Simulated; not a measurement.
**Alloy of SnO2 and PbO2 (18 of 24 Sn sites exchanged), 72 atoms**

Aim: relax the alloy cell and compare the gap by PBEsol and HSE06.

Method: density functional theory, PAW datasets, plane waves.

## (1) The starting cell

72 atoms (18 Pb, 6 Sn, 48 O); a = 9.880 Å, b = 9.880 Å, c = 10.081 Å, α = 90.00°, β = 90.00°, γ = 90.00°. All atoms were shaken off their sites by about 0.02 Å along each axis.

The runs, in order: (2) PBEsol cell relaxation at the single k point (¼, ¼, ¼), on 1 × NVIDIA GB300 Max-Q with 8 threads of Arm Neoverse-V2; (3) HSE06 single point at the single k point (¼, ¼, ¼), on 1 × NVIDIA GB300 Max-Q with 8 threads of Arm Neoverse-V2.

## (2) Relaxing cell and atoms with PBEsol

in.yaml

```yaml
crystal:
  lattice:
    - [9.880364, 0.000000, 0.000000]
    - [0.000000, 9.880364, 0.000000]
    - [0.000000, 0.000000, 10.081133]
  atoms:
    - { symbol: Pb, position: [0.999457, 0.999154, 0.000717] }
    - { symbol: Pb, position: [0.998853, 0.999137, 0.335285] }
    - { symbol: Pb, position: [0.999059, 0.999199, 0.667529] }
    - { symbol: Pb, position: [0.502981, 0.998556, 0.001096] }
    - { symbol: Pb, position: [0.502437, 0.000282, 0.332100] }
    - { symbol: Pb, position: [0.501052, 0.002486, 0.669103] }
    - { symbol: Pb, position: [0.502812, 0.502063, 0.001754] }
    - { symbol: Pb, position: [0.496900, 0.498545, 0.334156] }
    - { symbol: Pb, position: [0.499331, 0.499925, 0.665891] }
    - { symbol: Pb, position: [0.247305, 0.249898, 0.168144] }
    - { symbol: Pb, position: [0.249272, 0.252049, 0.497268] }
    - { symbol: Pb, position: [0.248982, 0.251426, 0.834984] }
    - { symbol: Pb, position: [0.749635, 0.251886, 0.165739] }
    - { symbol: Pb, position: [0.751145, 0.253191, 0.500912] }
    - { symbol: Pb, position: [0.747678, 0.252568, 0.833865] }
    - { symbol: Pb, position: [0.747893, 0.753218, 0.166740] }
    - { symbol: Pb, position: [0.748803, 0.748358, 0.502510] }
    - { symbol: Pb, position: [0.750938, 0.746211, 0.833326] }
    - { symbol: Sn, position: [0.997933, 0.498120, 0.999945] }
    - { symbol: Sn, position: [0.002331, 0.497895, 0.330900] }
    - { symbol: Sn, position: [0.001246, 0.500482, 0.666603] }
    - { symbol: Sn, position: [0.247509, 0.746958, 0.168268] }
    - { symbol: Sn, position: [0.250751, 0.749292, 0.500403] }
    - { symbol: Sn, position: [0.249560, 0.749660, 0.835507] }
    - { symbol: O, position: [0.154332, 0.151925, 0.002745] }
    - { symbol: O, position: [0.155084, 0.156245, 0.328245] }
    - { symbol: O, position: [0.151440, 0.153340, 0.665851] }
    - { symbol: O, position: [0.156030, 0.655488, 0.001520] }
    - { symbol: O, position: [0.154253, 0.654619, 0.330212] }
    - { symbol: O, position: [0.155335, 0.654332, 0.667892] }
    - { symbol: O, position: [0.652885, 0.154979, 0.001715] }
    - { symbol: O, position: [0.650441, 0.154932, 0.333415] }
    - { symbol: O, position: [0.653045, 0.151859, 0.666129] }
    - { symbol: O, position: [0.650740, 0.651816, 0.000706] }
    - { symbol: O, position: [0.651626, 0.652157, 0.333767] }
    - { symbol: O, position: [0.656382, 0.654351, 0.669908] }
    - { symbol: O, position: [0.349761, 0.346386, 0.998302] }
    - { symbol: O, position: [0.346684, 0.345908, 0.335602] }
    - { symbol: O, position: [0.345970, 0.344220, 0.667474] }
    - { symbol: O, position: [0.345811, 0.846680, 0.999411] }
    - { symbol: O, position: [0.351942, 0.847564, 0.335456] }
    - { symbol: O, position: [0.350087, 0.845733, 0.665918] }
    - { symbol: O, position: [0.843861, 0.345896, 0.003084] }
    - { symbol: O, position: [0.844940, 0.347287, 0.333637] }
    - { symbol: O, position: [0.845012, 0.347460, 0.667213] }
    - { symbol: O, position: [0.847756, 0.844933, 0.000419] }
    - { symbol: O, position: [0.849459, 0.846871, 0.331012] }
    - { symbol: O, position: [0.843778, 0.845945, 0.665443] }
    - { symbol: O, position: [0.098876, 0.406641, 0.161135] }
    - { symbol: O, position: [0.098067, 0.401962, 0.501503] }
    - { symbol: O, position: [0.096811, 0.404395, 0.830333] }
    - { symbol: O, position: [0.098178, 0.902537, 0.168280] }
    - { symbol: O, position: [0.100902, 0.901561, 0.501913] }
    - { symbol: O, position: [0.097382, 0.903895, 0.834482] }
    - { symbol: O, position: [0.597183, 0.405377, 0.167533] }
    - { symbol: O, position: [0.593435, 0.403895, 0.501706] }
    - { symbol: O, position: [0.596572, 0.402807, 0.834036] }
    - { symbol: O, position: [0.599742, 0.901763, 0.165548] }
    - { symbol: O, position: [0.599078, 0.903645, 0.501662] }
    - { symbol: O, position: [0.598033, 0.901861, 0.834575] }
    - { symbol: O, position: [0.404251, 0.099001, 0.166788] }
    - { symbol: O, position: [0.403935, 0.095524, 0.498802] }
    - { symbol: O, position: [0.400586, 0.098878, 0.832529] }
    - { symbol: O, position: [0.404294, 0.593578, 0.170418] }
    - { symbol: O, position: [0.402869, 0.596461, 0.501392] }
    - { symbol: O, position: [0.405654, 0.597434, 0.834689] }
    - { symbol: O, position: [0.906795, 0.097830, 0.168010] }
    - { symbol: O, position: [0.907059, 0.096770, 0.498817] }
    - { symbol: O, position: [0.906501, 0.095850, 0.831900] }
    - { symbol: O, position: [0.903789, 0.598718, 0.167098] }
    - { symbol: O, position: [0.902550, 0.596295, 0.500687] }
    - { symbol: O, position: [0.900411, 0.595714, 0.830830] }
  symmetry: { detect: false }
kpoints:
  mp_grid: { grid: [1, 1, 1], shift: [0.25, 0.25, 0.25] }
hamiltonian:
  xc: pbesol
scf:
  occupations: { method: fermi_dirac, width: 0.01 }
relax:
  f_tol: 0.03
  max_steps: 80
  escape_saddle: false
  adjacent_minimum: "off"
  cell: { fix: [alpha, beta, gamma] }
output:
  forces: true
  eigenvalues: true
  populations: true
```

Run with:

```console
$ dft run in.yaml --threads 8 --pin off --max-ram 118750MiB --runs-dir r --events-out ev --progress --plain --backend cuda --devices 0,
```

The log of this run was not kept. Its report gave:

```csv
item,value
plane waves,19245
k points,1
bands,384
electrons,624
SCF iterations of the last step,5
free energy (eV),-274162.6694
E at zero smearing (eV),-274162.6694
Fermi energy (eV),8.342
largest force (eV/Å),0.012 on atom 20
pressure (GPa),0.01
```

Run time: 14 s. Hardware: 1 × NVIDIA GB300 Max-Q with 8 threads of Arm Neoverse-V2, shared host; peak host memory 2 GiB.

The walk (solves on a freshly chosen basis count as rows, and their energies jump a little):

```csv
accepted step,energy change (eV),largest force component (eV/Å),SCF cycles,pressure (GPa)
1,0.000,1.570,11,0.21
2,-1.726,0.543,9,0.03
3,-1.922,0.052,8,-0.05
4,-1.926,0.036,7,0.01
5,-1.927,0.016,7,0.01
6,-1.926,0.016,5,0.01
7,-1.926,0.009,8,0.00
8,-1.927,0.009,5,0.01
```

Largest shifts, less the median shift:

```csv
atom,shift (Å),dx,dy,dz
O41,0.159,-0.129,-0.093,-0.015
O43,0.152,0.119,0.092,-0.024
O42,0.134,-0.111,-0.075,0.014
O44,0.134,0.109,0.078,0.004
O45,0.132,0.107,0.077,0.002
O72,0.127,0.123,-0.013,0.031
O64,0.119,-0.082,0.080,-0.031
O50,0.111,-0.030,0.106,-0.009
```

|  | before | after | change |
| --- | --- | --- | --- |
| a (Å) | 9.880 | 9.895 | +0.15 % |
| b (Å) | 9.880 | 9.898 | +0.17 % |
| c (Å) | 10.081 | 10.052 | -0.29 % |
| volume (Å³/atom) | 13.669 | 13.673 | +0.03 % |

Bonds in the relaxed cell, counted within a distance cut:

```csv
pair,count,mean (Å),spread (Å),least,most
O–Pb,108,2.169,0.018,2.147,2.229
O–Sn,36,2.098,0.023,2.057,2.129
```

Spacing of the frontier levels at the single k point (¼, ¼, ¼): 0.63 eV (8.025 to 8.659 eV).

## (3) HSE06 on the final geometry

in.yaml

```yaml
crystal:
  lattice:
    - [9.894845, 0.000000, 0.000000]
    - [0.000000, 9.897648, 0.000000]
    - [0.000000, 0.000000, 10.051708]
  atoms:
    - { symbol: Pb, position: [0.004354, 0.996173, 0.000321] }
    - { symbol: Pb, position: [0.004345, 0.996134, 0.333645] }
    - { symbol: Pb, position: [0.004369, 0.996162, 0.666985] }
    - { symbol: Pb, position: [0.496527, 0.996264, 0.000383] }
    - { symbol: Pb, position: [0.496550, 0.996293, 0.333712] }
    - { symbol: Pb, position: [0.496554, 0.996246, 0.667043] }
    - { symbol: Pb, position: [0.496422, 0.504076, 0.000328] }
    - { symbol: Pb, position: [0.496417, 0.504038, 0.333664] }
    - { symbol: Pb, position: [0.496439, 0.504111, 0.666986] }
    - { symbol: Pb, position: [0.246761, 0.253793, 0.166985] }
    - { symbol: Pb, position: [0.246801, 0.253775, 0.500307] }
    - { symbol: Pb, position: [0.246857, 0.253836, 0.833642] }
    - { symbol: Pb, position: [0.754584, 0.254316, 0.167131] }
    - { symbol: Pb, position: [0.754590, 0.254311, 0.500460] }
    - { symbol: Pb, position: [0.754552, 0.254292, 0.833804] }
    - { symbol: Pb, position: [0.754032, 0.746482, 0.166955] }
    - { symbol: Pb, position: [0.754050, 0.746529, 0.500292] }
    - { symbol: Pb, position: [0.754110, 0.746603, 0.833631] }
    - { symbol: Sn, position: [0.004206, 0.503942, 0.000183] }
    - { symbol: Sn, position: [0.004200, 0.503959, 0.333540] }
    - { symbol: Sn, position: [0.004198, 0.503927, 0.666864] }
    - { symbol: Sn, position: [0.246536, 0.746243, 0.166889] }
    - { symbol: Sn, position: [0.246515, 0.746230, 0.500194] }
    - { symbol: Sn, position: [0.246477, 0.746201, 0.833540] }
    - { symbol: O, position: [0.151357, 0.155866, 0.000350] }
    - { symbol: O, position: [0.151350, 0.155831, 0.333723] }
    - { symbol: O, position: [0.151227, 0.155987, 0.667079] }
    - { symbol: O, position: [0.152657, 0.652623, 0.000137] }
    - { symbol: O, position: [0.152640, 0.652653, 0.333420] }
    - { symbol: O, position: [0.152651, 0.652634, 0.666755] }
    - { symbol: O, position: [0.655550, 0.155709, 0.000595] }
    - { symbol: O, position: [0.655475, 0.155805, 0.333897] }
    - { symbol: O, position: [0.655657, 0.155619, 0.667225] }
    - { symbol: O, position: [0.655729, 0.651547, 0.000315] }
    - { symbol: O, position: [0.655614, 0.651607, 0.333704] }
    - { symbol: O, position: [0.655766, 0.651498, 0.667047] }
    - { symbol: O, position: [0.345527, 0.348124, 0.000291] }
    - { symbol: O, position: [0.345702, 0.347924, 0.333565] }
    - { symbol: O, position: [0.345683, 0.348002, 0.666873] }
    - { symbol: O, position: [0.338310, 0.837721, 0.000281] }
    - { symbol: O, position: [0.338372, 0.837675, 0.333631] }
    - { symbol: O, position: [0.338310, 0.837717, 0.666961] }
    - { symbol: O, position: [0.855321, 0.354710, 0.000349] }
    - { symbol: O, position: [0.855350, 0.354674, 0.333701] }
    - { symbol: O, position: [0.855233, 0.354807, 0.667056] }
    - { symbol: O, position: [0.848814, 0.844862, 0.000266] }
    - { symbol: O, position: [0.848867, 0.844765, 0.333563] }
    - { symbol: O, position: [0.848743, 0.844924, 0.666881] }
    - { symbol: O, position: [0.094396, 0.412195, 0.166893] }
    - { symbol: O, position: [0.094453, 0.412235, 0.500207] }
    - { symbol: O, position: [0.094518, 0.412291, 0.833537] }
    - { symbol: O, position: [0.101940, 0.895540, 0.166964] }
    - { symbol: O, position: [0.101941, 0.895542, 0.500302] }
    - { symbol: O, position: [0.101924, 0.895539, 0.833644] }
    - { symbol: O, position: [0.595561, 0.407679, 0.166997] }
    - { symbol: O, position: [0.595530, 0.407622, 0.500343] }
    - { symbol: O, position: [0.595317, 0.407445, 0.833687] }
    - { symbol: O, position: [0.594886, 0.899507, 0.167042] }
    - { symbol: O, position: [0.594902, 0.899515, 0.500349] }
    - { symbol: O, position: [0.594846, 0.899461, 0.833697] }
    - { symbol: O, position: [0.399348, 0.094241, 0.167040] }
    - { symbol: O, position: [0.399257, 0.094136, 0.500383] }
    - { symbol: O, position: [0.399399, 0.094270, 0.833691] }
    - { symbol: O, position: [0.395420, 0.601227, 0.166977] }
    - { symbol: O, position: [0.395350, 0.601163, 0.500296] }
    - { symbol: O, position: [0.395427, 0.601251, 0.833646] }
    - { symbol: O, position: [0.907360, 0.094732, 0.167013] }
    - { symbol: O, position: [0.907344, 0.094702, 0.500327] }
    - { symbol: O, position: [0.907296, 0.094666, 0.833681] }
    - { symbol: O, position: [0.912197, 0.593857, 0.166883] }
    - { symbol: O, position: [0.912236, 0.593905, 0.500189] }
    - { symbol: O, position: [0.912272, 0.593936, 0.833549] }
  symmetry: { detect: false }
kpoints:
  mp_grid: { grid: [1, 1, 1], shift: [0.25, 0.25, 0.25] }
hamiltonian:
  xc: hse06
scf:
  occupations: { method: fermi_dirac, width: 0.01 }
output:
  forces: true
  eigenvalues: true
  populations: true
  eigenstates: { kpoints: [[0.25, 0.25, 0.25]], e_range: [-6.0, 6.0], localisation: true }
```

Run with:

```console
$ dft run in.yaml --threads 8 --pin off --max-ram 118750MiB --runs-dir r --events-out ev --progress --plain --backend cuda --devices 0,
```

The log of this run was not kept. Its report gave:

```csv
item,value
plane waves,19245
k points,1
bands,384
electrons,624
SCF iterations,22
outer exchange loops,2
free energy (eV),-277724.9906
E at zero smearing (eV),-277724.9906
Fermi energy (eV),7.854
largest force (eV/Å),0.165 on atom 45
```

Run time: 35 s. Hardware: 1 × NVIDIA GB300 Max-Q with 8 threads of Arm Neoverse-V2, shared host; peak host memory 3.9 GiB.

The program warns that the k points sampled are too few to trust the gap.

Top filled level 6.896 eV, lowest empty level 8.813 eV: 1.92 eV apart at the single k point (¼, ¼, ¼).

Frontier states and how far they spread:

```csv
level (eV),spin,filling,atoms sharing it,main element,its share,largest atom
-0.28,both,2.00,44.3,O,0.93,–
-0.27,both,2.00,35.8,O,0.97,–
-0.20,both,2.00,40.0,O,0.97,–
-0.20,both,2.00,42.0,O,0.92,–
-0.14,both,2.00,32.4,O,0.93,–
-0.06,both,2.00,40.9,O,0.98,–
0.00,both,2.00,30.3,O,0.92,–
1.92,both,0.00,66.4,O,0.63,–
```

On these atoms HSE06 leaves forces up to 0.17 eV/Å (on O45), as they were relaxed at another level of theory (and may have been on other k points).

## (4) Outcome

```
             level        time  top filled to lowest empty (eV)
PBEsol, relaxation  14 s (GPU)                             0.63
             HSE06  35 s (GPU)                             1.92
```

```
     quantity                                                                       value
   relaxation                                            8 recorded steps, 1.93 eV gained
largest shift                                                                0.16 Å (O41)
 relaxed cell  a = 9.895 Å, b = 9.898 Å, c = 10.052 Å, α = 90.00°, β = 90.00°, γ = 90.00°
   mean bonds                                                    O–Pb 2.169, O–Sn 2.098 Å
```

**What this shows.** Relaxation gains 1.93 eV, with shifts up to 0.16 Å (O41), while the volume changes by +0.0 %. The mean lengths of the listed bonds run from O–Sn 2.10 Å to O–Pb 2.17 Å. At the same k points, PBEsol gives a spacing 1.28 eV smaller than the 1.92 eV of HSE06. Spin–orbit coupling is left out, which matters for the band edges of the heavier elements here. With one k point the spacing samples only the states that fold onto it, so it can exceed the gap over the zone.
